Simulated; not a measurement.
# Li3H12O8: the cost of one run

Method: DFT PBE+D3(BJ), plane waves, PAW, scalar-relativistic, no spin polarisation.

### 1 The starting structure

The cell holds 23 atoms (H12Li3O8): a = 5.646 Å, b = 5.646 Å, c = 6.508 Å, α = 103.35°, β = 103.35°, γ = 96.52°.

The coordinates stand in the first input below.

### 2 Run 1

280 steps of 0.5 fs under a Nosé-Hoover thermostat at 1200 K.

Input file input.yaml:

```yaml
crystal:
  lattice:
    - [3.7587, -4.2126, 0.0]
    - [3.7587, 4.2126, 0.0]
    - [-2.257718, 0.0, 6.103406]
  atoms:
    - { symbol: Li, position: [0.6526, 0.3474, 0.25] }
    - { symbol: Li, position: [0.3474, 0.6526, 0.25] }
    - { symbol: H, position: [0.989, 0.225, 0.002] }
    - { symbol: H, position: [0.775, 0.011, 0.498] }
    - { symbol: H, position: [0.011, 0.775, 0.498] }
    - { symbol: H, position: [0.225, 0.989, 0.002] }
    - { symbol: H, position: [0.237, 0.237, 0.3155] }
    - { symbol: H, position: [0.763, 0.763, 0.1845] }
    - { symbol: O, position: [0.7934, 0.2066, 0.0] }
    - { symbol: O, position: [0.2066, 0.7934, 0.0] }
    - { symbol: O, position: [0.2857, 0.2857, 0.1976] }
    - { symbol: O, position: [0.7143, 0.7143, 0.3024] }
    - { symbol: Li, position: [0.3474, 0.6526, 0.75] }
    - { symbol: H, position: [0.989, 0.225, 0.502] }
    - { symbol: H, position: [0.775, 0.011, 0.998] }
    - { symbol: H, position: [0.011, 0.775, 0.998] }
    - { symbol: H, position: [0.225, 0.989, 0.502] }
    - { symbol: H, position: [0.237, 0.237, 0.8155] }
    - { symbol: H, position: [0.763, 0.763, 0.6845] }
    - { symbol: O, position: [0.7934, 0.2066, 0.5] }
    - { symbol: O, position: [0.2066, 0.7934, 0.5] }
    - { symbol: O, position: [0.2857, 0.2857, 0.6976] }
    - { symbol: O, position: [0.7143, 0.7143, 0.8024] }
total_charge: -1
basis:
  ecutwfc: 420.0
kpoints:
  mp_grid: { grid: [2, 2, 2] }
hamiltonian:
  xc: pbe
  dispersion: d3bj
scf:
  occupations: { method: fermi_dirac, width: 0.05 }
  lower_state_search: "off"
md:
  timestep: 0.5
  n_steps: 280
  ensemble: nvt_nose_hoover
  temperature: 1200.0
  initial_velocities: maxwell_boltzmann
  seed: 6887
  nose_hoover: { tau: 50.0, chain_length: 5 }
```

Launch:

```console
> dft run input.yaml --threads 1 --pin off --max-ram 3072MiB --backend cpu --events-out ev --progress --plain --runs-dir out
```

**Question.** How long does this run take on 1 thread of Arm Neoverse V1, shared host, and how much memory does it need?

About 15 min, with a peak of 0.47 GiB.
